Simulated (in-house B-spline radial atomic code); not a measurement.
# Ra⁹⁺: ionisation energy by several methods

Aim: the ionisation energy of Ra⁹⁺ by several methods, each as the difference of two self-consistent energies (Ra⁹⁺ and the next ion, [Xe] 4f14 5d10).

Method: non-relativistic, several functionals, spin-polarised, exact exchange averaged over the configuration; spherical all-electron atom at the radial basis limit. Code: in-house B-spline radial atomic code version 1.

## (1) What is computed

* element: radium (Z = 88)
* charge: +9
* electrons: 79
* configuration: [Xe] 4f14 5d10 6s1
* nucleus: point

The outer shells:

[Xe] 4f14 5d10 6s1
```
[Xe] core
4f [↑↓][↑↓][↑↓][↑↓][↑↓][↑↓][↑↓]
5d [↑↓][↑↓][↑↓][↑↓][↑↓]
6s [↑ ]
```

Where spins are not typed, each open shell is filled with up spins first.

## (2) B3LYP, a global hybrid

The run's settings:

```ini
Z = 88
electrons = 79.0
configuration = [Xe] 4f14 5d10 6s1
hamiltonian = nr
method = b3lyp
spin_polarised = True
exact_exchange = averaged over the configuration
```

Started as:

```sh
> python run_scf.py task.json out
```

task.json lists these runs, among others, and the program works through them in turn.

Results of the run (chosen fields of its result record, rounded):

```text
{
  "status": "converged",
  "scf [iteration, energy, orbital gradient]": [
    [1, -23056.9348391, 1.26],
    [2, -23071.6492617, 0.69],
    [3, -23080.6591995, 0.14],
    [4, -23080.9411561, 0.0418],
    [5, -23080.9604462, 0.015],
    [6, -23080.9631925, 0.00401],
    [7, -23080.9633691, 0.000118],
    [8, -23080.9633692, 7.53e-06],
    [9, -23080.9633692, 8.76e-07]
  ],
  "energy [hartree]": {"total": -23080.9633692, "kinetic": 23076.1892864, "nuclear": -54467.2643293, "coulomb": 8712.71042339, "exact_exchange": -79.6365988754, "xc": -322.962150805},
  "orbitals [hartree, bohr; first row names the columns]": [
    ["name", "occ", "eps", "<r>", "<r^2>", "<1/r>", "r_max", "density_at_nucleus", "spin_orbit_zeta"],
    ["1s up", 1.0, -3373.8416, 0.01719, 0.00039474, 87.441, 0.011413, 214240.0, "-"],
    ["1s down", 1.0, -3373.8388, 0.01719, 0.00039475, 87.441, 0.011413, 214240.0, "-"],
    ["2s up", 1.0, -583.57823, 0.072068, 0.0060836, 20.694, 0.061821, 23962.0, "-"],
    ["2s down", 1.0, -583.57613, 0.072068, 0.0060836, 20.694, 0.061821, 23962.0, "-"],
    ["2p up", 3.0, -563.65781, 0.060816, 0.004474, 20.732, 0.047878, "-", 55.937],
    ["2p down", 3.0, -563.65635, 0.060816, 0.004474, 20.732, 0.047878, "-", 55.937],
    ["3s up", 1.0, -147.81961, 0.18009, 0.036931, 8.1131, 0.16759, 5494.2, "-"],
    ["3s down", 1.0, -147.81679, 0.18009, 0.036932, 8.113, 0.16759, 5494.0, "-"],
    ["3p up", 3.0, -138.17291, 0.17103, 0.03379, 8.0727, 0.15721, "-", 12.494],
    ["3p down", 3.0, -138.17106, 0.17103, 0.03379, 8.0726, 0.15721, "-", 12.494],
    ["3d up", 5.0, -120.19491, 0.14854, 0.025702, 8.0152, 0.12282, "-", 2.0609],
    ["3d down", 5.0, -120.19356, 0.14854, 0.025702, 8.0152, 0.12282, "-", 2.0609],
    ["4s up", 1.0, -39.180621, 0.3876, 0.16896, 3.6372, 0.36781, 1438.7, "-"],
    ["4s down", 1.0, -39.175626, 0.38762, 0.16897, 3.6369, 0.36783, 1438.4, "-"],
    ["4p up", 3.0, -34.800017, 0.38816, 0.17064, 3.5568, 0.36512, "-", 3.1376],
    ["4p down", 3.0, -34.79673, 0.38815, 0.17063, 3.5569, 0.36513, "-", 3.1377],
    ["4d up", 5.0, -26.672592, 0.38689, 0.17199, 3.3971, 0.35371, "-", 0.46674],
    ["4d down", 5.0, -26.66984, 0.38687, 0.17197, 3.3973, 0.35371, "-", 0.46678],
    ["5s up", 1.0, -11.34406, 0.81645, 0.74323, 1.6466, 0.77048, 344.41, "-"],
    ["5s down", 1.0, -11.331803, 0.81661, 0.74339, 1.6458, 0.77086, 343.88, "-"],
    ["5p up", 3.0, -9.6947434, 0.85645, 0.8211, 1.5555, 0.79885, "-", 0.69517],
    ["5p down", 3.0, -9.6856723, 0.85565, 0.81931, 1.5566, 0.7989, "-", 0.69604],
    ["4f up", 7.0, -15.485281, 0.37995, 0.16942, 3.1344, 0.30427, "-", 0.090967],
    ["4f down", 7.0, -15.482767, 0.37992, 0.16939, 3.1346, 0.30426, "-", 0.090979],
    ["5d up", 5.0, -6.844321, 0.96345, 1.0487, 1.357, 0.87204, "-", 0.083902],
    ["5d down", 5.0, -6.8323077, 0.96127, 1.0436, 1.3599, 0.87158, "-", 0.084283],
    ["6s up", 1.0, -4.5716033, 1.6552, 3.0277, 0.78527, 1.5925, 85.738, "-"]
  ],
  "sum_r [bohr^k]": {"-1": 618.9462, "1": 33.75547, "2": 25.92398},
  "density_at_nucleus [bohr^-3]": 491035.6,
  "spin_density_at_nucleus [bohr^-3]": 87.16148,
  "mass_velocity [hartree]": -5140.741,
  "darwin [hartree]": 3614.483,
  "radius_at_0.001 [bohr]": 2.722,
  "radius_enclosing_fraction [bohr]": {"0.5": 0.3196, "0.9": 0.9753, "0.99": 1.688},
  "slater [hartree]": {
    "F0(5d up,5d up)": 0.93245,
    "F2(5d up,5d up)": 0.49838,
    "F4(5d up,5d up)": 0.33987,
    "F0(5d up,5d down)": 0.93349,
    "F2(5d up,5d down)": 0.49909,
    "F4(5d up,5d down)": 0.34044,
    "F0(5d up,6s up)": 0.63974,
    "G2(5d up,6s up)": 0.083564,
    "F0(5d down,5d down)": 0.93453,
    "F2(5d down,5d down)": 0.49981,
    "F4(5d down,5d down)": 0.34102,
    "F0(5d down,6s up)": 0.64001,
    "F0(6s up,6s up)": 0.54197
  },
  "ionisation_energy [hartree]": 4.76380898
}
```

Run time: 0.73 s. Hardware: 1 thread, shared host.

The run also solves the next ion with the same method; the record keeps the difference, ionisation_energy. radius_at_0.001 is where the density falls to 0.001 electrons per bohr³.

Radial density 4πr²n(r) and radial functions P(r) = rR(r):

| r (bohr) | 4πr²n | 5d down | 6s up |
| --- | --- | --- | --- |
| 0.00159 | 11.79 | 0.0000 | 0.0452 |
| 0.00244 | 23.92 | 0.0001 | 0.0642 |
| 0.00376 | 45.06 | 0.0004 | 0.0871 |
| 0.00579 | 74.99 | 0.0014 | 0.1091 |
| 0.00892 | 104.1 | 0.0048 | 0.1182 |
| 0.0137 | 113.7 | 0.0152 | 0.0927 |
| 0.0212 | 105.4 | 0.0452 | 0.0076 |
| 0.0326 | 124.6 | 0.1185 | -0.1223 |
| 0.0502 | 161.7 | 0.2602 | -0.1901 |
| 0.0772 | 141.4 | 0.4242 | -0.0314 |
| 0.119 | 151.9 | 0.3800 | 0.2470 |
| 0.183 | 122.5 | -0.1241 | 0.0999 |
| 0.282 | 106.4 | -0.6435 | -0.3620 |
| 0.434 | 79.33 | -0.1630 | -0.0041 |
| 0.669 | 32.70 | 0.9355 | 0.5609 |
| 1.03 | 21.06 | 1.1017 | -0.2281 |
| 1.59 | 3.389 | 0.4368 | -0.9702 |
| 2.44 | 0.2406 | 0.0549 | -0.4560 |
| 3.76 | 0.001628 | 0.0012 | -0.0402 |
| 5.79 | 1.328e-07 | 0.0000 | -0.0004 |

Clear maxima of the radial density (full grid of the record): 0.014, 0.050, 0.12, 0.35 bohr.

## (3) PBE0, a global hybrid

The settings differ from step 2 so:

```diff
@@ -4,3 +4,3 @@
 hamiltonian = nr
-method = b3lyp
+method = pbe0
 spin_polarised = True
```

Main fields:

```text
{
  "status": "converged",
  "iterations": 10,
  "energy [hartree]": {"total": -23080.461628, "kinetic": 23075.8105383, "nuclear": -54467.2873293, "coulomb": 8713.13067488, "exact_exchange": -99.5523437951, "xc": -302.563168077},
  "orbitals [hartree, bohr; first row names the columns]": [
    ["name", "occ", "eps", "<r>"],
    ["1s up", 1.0, -3375.0011, 0.017189],
    ["1s down", 1.0, -3374.9983, 0.017189],
    ["2s up", 1.0, -584.07744, 0.072065],
    ["2s down", 1.0, -584.07516, 0.072065],
    ["2p up", 3.0, -564.07396, 0.06082],
    ["2p down", 3.0, -564.0725, 0.06082],
    ["3s up", 1.0, -148.07806, 0.18007],
    ["3s down", 1.0, -148.07491, 0.18007],
    ["3p up", 3.0, -138.39751, 0.17103],
    ["3p down", 3.0, -138.39558, 0.17103],
    ["3d up", 5.0, -120.38124, 0.14855],
    ["3d down", 5.0, -120.37991, 0.14855],
    ["4s up", 1.0, -39.332597, 0.38741],
    ["4s down", 1.0, -39.326982, 0.38743],
    ["4p up", 3.0, -34.932929, 0.388],
    ["4p down", 3.0, -34.929466, 0.38799],
    ["4d up", 5.0, -26.777279, 0.38676],
    ["4d down", 5.0, -26.774498, 0.38674],
    ["5s up", 1.0, -11.406619, 0.81676],
    ["5s down", 1.0, -11.392322, 0.81694],
    ["5p up", 3.0, -9.7464932, 0.85676],
    ["5p down", 3.0, -9.7361502, 0.85578],
    ["4f up", 7.0, -15.550994, 0.37988],
    ["4f down", 7.0, -15.548491, 0.37984],
    ["5d up", 5.0, -6.8750436, 0.96285],
    ["5d down", 5.0, -6.8611699, 0.96027],
    ["6s up", 1.0, -4.5656751, 1.6553]
  ],
  "sum_r [bohr^k]": {"-1": 618.9464, "1": 33.74588, "2": 25.89914},
  "ionisation_energy [hartree]": 4.74099865
}
```

Run time: 0.89 s. Hardware: 1 thread, shared host.

## (4) M06-2X, a global hybrid

The settings differ from step 3 so:

```diff
@@ -4,3 +4,3 @@
 hamiltonian = nr
-method = pbe0
+method = m062x
 spin_polarised = True
```

Main fields:

```text
{
  "status": "converged",
  "iterations": 8,
  "energy [hartree]": {"total": -23082.8029493, "kinetic": 23077.9002012, "nuclear": -54471.5599133, "coulomb": 8715.36136673, "exact_exchange": -215.024621355, "xc": -189.47998257},
  "orbitals [hartree, bohr; first row names the columns]": [
    ["name", "occ", "eps", "<r>"],
    ["1s up", 1.0, -3380.576, 0.017195],
    ["1s down", 1.0, -3380.572, 0.017195],
    ["2s up", 1.0, -586.09287, 0.072097],
    ["2s down", 1.0, -586.08788, 0.072097],
    ["2p up", 3.0, -566.34596, 0.060812],
    ["2p down", 3.0, -566.34375, 0.060812],
    ["3s up", 1.0, -149.09898, 0.18029],
    ["3s down", 1.0, -149.0928, 0.1803],
    ["3p up", 3.0, -139.45195, 0.17113],
    ["3p down", 3.0, -139.44883, 0.17113],
    ["3d up", 5.0, -121.33474, 0.14858],
    ["3d down", 5.0, -121.33274, 0.14858],
    ["4s up", 1.0, -39.784404, 0.38841],
    ["4s down", 1.0, -39.773295, 0.38845],
    ["4p up", 3.0, -35.409201, 0.38861],
    ["4p down", 3.0, -35.403158, 0.38858],
    ["4d up", 5.0, -27.236653, 0.38682],
    ["4d down", 5.0, -27.232429, 0.38678],
    ["5s up", 1.0, -11.620444, 0.81529],
    ["5s down", 1.0, -11.599575, 0.81619],
    ["5p up", 3.0, -9.9314498, 0.8557],
    ["5p down", 3.0, -9.9208068, 0.85484],
    ["4f up", 7.0, -15.902627, 0.37971],
    ["4f down", 7.0, -15.899578, 0.37968],
    ["5d up", 5.0, -6.9855668, 0.9613],
    ["5d down", 5.0, -6.975645, 0.9608],
    ["6s up", 1.0, -4.6193984, 1.6558]
  ],
  "sum_r [bohr^k]": {"-1": 618.995, "1": 33.73818, "2": 25.8937},
  "ionisation_energy [hartree]": 4.73499933
}
```

Wall time 0.86 s (1 thread, shared host).

Meta-GGA runs start from a PBE run whose iterations are not counted.

## (5) r2SCAN0, a global hybrid

The settings differ from step 4 so:

```diff
@@ -4,3 +4,3 @@
 hamiltonian = nr
-method = m062x
+method = r2scan0
 spin_polarised = True
```

Main fields:

```text
{
  "status": "converged",
  "iterations": 8,
  "energy [hartree]": {"total": -23080.9771837, "kinetic": 23076.3565861, "nuclear": -54467.3472485, "coulomb": 8712.66819555, "exact_exchange": -99.5606078865, "xc": -303.09410896},
  "orbitals [hartree, bohr; first row names the columns]": [
    ["name", "occ", "eps", "<r>"],
    ["1s up", 1.0, -3377.6151, 0.017191],
    ["1s down", 1.0, -3377.6123, 0.017191],
    ["2s up", 1.0, -585.36063, 0.072062],
    ["2s down", 1.0, -585.35864, 0.072063],
    ["2p up", 3.0, -565.1368, 0.06083],
    ["2p down", 3.0, -565.13547, 0.06083],
    ["3s up", 1.0, -148.67765, 0.17998],
    ["3s down", 1.0, -148.6747, 0.17998],
    ["3p up", 3.0, -138.90705, 0.171],
    ["3p down", 3.0, -138.90519, 0.171],
    ["3d up", 5.0, -120.74409, 0.1486],
    ["3d down", 5.0, -120.7428, 0.1486],
    ["4s up", 1.0, -39.675854, 0.3869],
    ["4s down", 1.0, -39.669722, 0.38692],
    ["4p up", 3.0, -35.213355, 0.38765],
    ["4p down", 3.0, -35.209298, 0.38764],
    ["4d up", 5.0, -26.95487, 0.38669],
    ["4d down", 5.0, -26.951455, 0.38666],
    ["5s up", 1.0, -11.508079, 0.81746],
    ["5s down", 1.0, -11.493409, 0.81788],
    ["5p up", 3.0, -9.8213499, 0.85742],
    ["5p down", 3.0, -9.8111966, 0.85651],
    ["4f up", 7.0, -15.619592, 0.37998],
    ["4f down", 7.0, -15.616436, 0.37994],
    ["5d up", 5.0, -6.9032112, 0.96315],
    ["5d down", 5.0, -6.8885381, 0.95937],
    ["6s up", 1.0, -4.562498, 1.6566]
  ],
  "sum_r [bohr^k]": {"-1": 618.9471, "1": 33.74765, "2": 25.90115},
  "ionisation_energy [hartree]": 4.71444532
}
```

It took 0.85 s on 1 thread, shared host.

## (6) CAM-B3LYP, a range-separated hybrid

The settings differ from step 5 so:

```diff
@@ -4,3 +4,3 @@
 hamiltonian = nr
-method = r2scan0
+method = camb3lyp
 spin_polarised = True
```

Main fields:

```text
{
  "status": "converged",
  "iterations": 10,
  "energy [hartree]": {"total": -23081.5139391, "kinetic": 23077.2002361, "nuclear": -54468.2651221, "coulomb": 8712.70369999, "exact_exchange": -82.3528094691, "xc": -320.799943609},
  "orbitals [hartree, bohr; first row names the columns]": [
    ["name", "occ", "eps", "<r>"],
    ["1s up", 1.0, -3373.8719, 0.017189],
    ["1s down", 1.0, -3373.8692, 0.017189],
    ["2s up", 1.0, -583.58511, 0.072066],
    ["2s down", 1.0, -583.58305, 0.072066],
    ["2p up", 3.0, -563.66507, 0.060814],
    ["2p down", 3.0, -563.66363, 0.060814],
    ["3s up", 1.0, -147.85794, 0.18009],
    ["3s down", 1.0, -147.8552, 0.18009],
    ["3p up", 3.0, -138.21355, 0.17103],
    ["3p down", 3.0, -138.21173, 0.17103],
    ["3d up", 5.0, -120.24129, 0.14854],
    ["3d down", 5.0, -120.23994, 0.14854],
    ["4s up", 1.0, -39.239177, 0.38761],
    ["4s down", 1.0, -39.234303, 0.38762],
    ["4p up", 3.0, -34.860376, 0.38816],
    ["4p down", 3.0, -34.857119, 0.38815],
    ["4d up", 5.0, -26.736614, 0.3869],
    ["4d down", 5.0, -26.733865, 0.38688],
    ["5s up", 1.0, -11.417168, 0.81642],
    ["5s down", 1.0, -11.405011, 0.81666],
    ["5p up", 3.0, -9.769552, 0.85666],
    ["5p down", 3.0, -9.7602653, 0.8558],
    ["4f up", 7.0, -15.55482, 0.37996],
    ["4f down", 7.0, -15.552297, 0.37993],
    ["5d up", 5.0, -6.9164757, 0.96337],
    ["5d down", 5.0, -6.9045791, 0.96134],
    ["6s up", 1.0, -4.6366456, 1.6557]
  ],
  "sum_r [bohr^k]": {"-1": 618.9576, "1": 33.7572, "2": 25.92969},
  "ionisation_energy [hartree]": 4.76223078
}
```

It took 2.7 s on 1 thread, shared host.

## (7) B97-1, a global hybrid

The settings differ from step 6 so:

```diff
@@ -4,3 +4,3 @@
 hamiltonian = nr
-method = camb3lyp
+method = b97_1
 spin_polarised = True
```

Main fields:

```text
{
  "status": "converged",
  "iterations": 9,
  "energy [hartree]": {"total": -23080.555074, "kinetic": 23075.4269912, "nuclear": -54467.1387499, "coulomb": 8713.357388, "exact_exchange": -83.6200839521, "xc": -318.580619245},
  "orbitals [hartree, bohr; first row names the columns]": [
    ["name", "occ", "eps", "<r>"],
    ["1s up", 1.0, -3373.8861, 0.01719],
    ["1s down", 1.0, -3373.8833, 0.01719],
    ["2s up", 1.0, -583.67069, 0.072069],
    ["2s down", 1.0, -583.66839, 0.072069],
    ["2p up", 3.0, -563.69872, 0.060821],
    ["2p down", 3.0, -563.69714, 0.060821],
    ["3s up", 1.0, -147.88022, 0.18011],
    ["3s down", 1.0, -147.87716, 0.18011],
    ["3p up", 3.0, -138.21726, 0.17105],
    ["3p down", 3.0, -138.21526, 0.17105],
    ["3d up", 5.0, -120.23842, 0.14856],
    ["3d down", 5.0, -120.23694, 0.14856],
    ["4s up", 1.0, -39.193983, 0.38765],
    ["4s down", 1.0, -39.188994, 0.38766],
    ["4p up", 3.0, -34.81017, 0.38821],
    ["4p down", 3.0, -34.806982, 0.3882],
    ["4d up", 5.0, -26.685427, 0.38689],
    ["4d down", 5.0, -26.682756, 0.38687],
    ["5s up", 1.0, -11.35618, 0.81658],
    ["5s down", 1.0, -11.343619, 0.81682],
    ["5p up", 3.0, -9.7050984, 0.85644],
    ["5p down", 3.0, -9.6961103, 0.85579],
    ["4f up", 7.0, -15.499554, 0.37986],
    ["4f down", 7.0, -15.497073, 0.37983],
    ["5d up", 5.0, -6.8512233, 0.96226],
    ["5d down", 5.0, -6.8404497, 0.96093],
    ["6s up", 1.0, -4.544339, 1.6515]
  ],
  "sum_r [bohr^k]": {"-1": 618.9448, "1": 33.74427, "2": 25.89357},
  "ionisation_energy [hartree]": 4.73091686
}
```

Wall time 0.64 s (1 thread, shared host).

## (8) All methods side by side

| method | rung | total energy (hartree) | ΔSCF (eV) | −ε highest (eV) | ΔSCF less tabulated (eV) |
| --- | --- | --- | --- | --- | --- |
| B3LYP | global hybrid | -23080.9634 | 129.63 | 124.40 (6s up) | -10.37 |
| PBE0 | global hybrid | -23080.4616 | 129.01 | 124.24 (6s up) | -10.99 |
| M06-2X | global hybrid | -23082.8029 | 128.85 | 125.70 (6s up) | -11.15 |
| r2SCAN0 | global hybrid | -23080.9772 | 128.29 | 124.15 (6s up) | -11.71 |
| B97-1 | global hybrid | -23080.5551 | 128.73 | 123.66 (6s up) | -11.27 |
| CAM-B3LYP | range-separated hybrid | -23081.5139 | 129.59 | 126.17 (6s up) | -10.41 |

What this shows: The tabulated ionisation energy is 140 ± 2.2 eV (tabulated theoretical; NIST Atomic Spectra Database). B3LYP comes nearest (-10.37 eV) and r2SCAN0 is farthest (-11.71 eV, 8.4 %). All methods miss on the same side by much the same amount, which points to something that they share. These runs lack relativity altogether, which can outweigh the gaps between the methods, so the nearest may be so by luck. These runs leave out relativity, which matters at this nuclear charge.

Cost against accuracy (CPU time on one thread of a shared host; * marks runs that also wrote radial tables):

| method | CPU time | miss (eV) |
| --- | --- | --- |
| B97-1 | 0.64 s | -11.27 |
| B3LYP* | 0.73 s | -10.37 |
| r2SCAN0 | 0.85 s | -11.71 |
| M06-2X | 0.86 s | -11.15 |
| PBE0 | 0.88 s | -10.99 |
| CAM-B3LYP | 2.7 s | -10.41 |
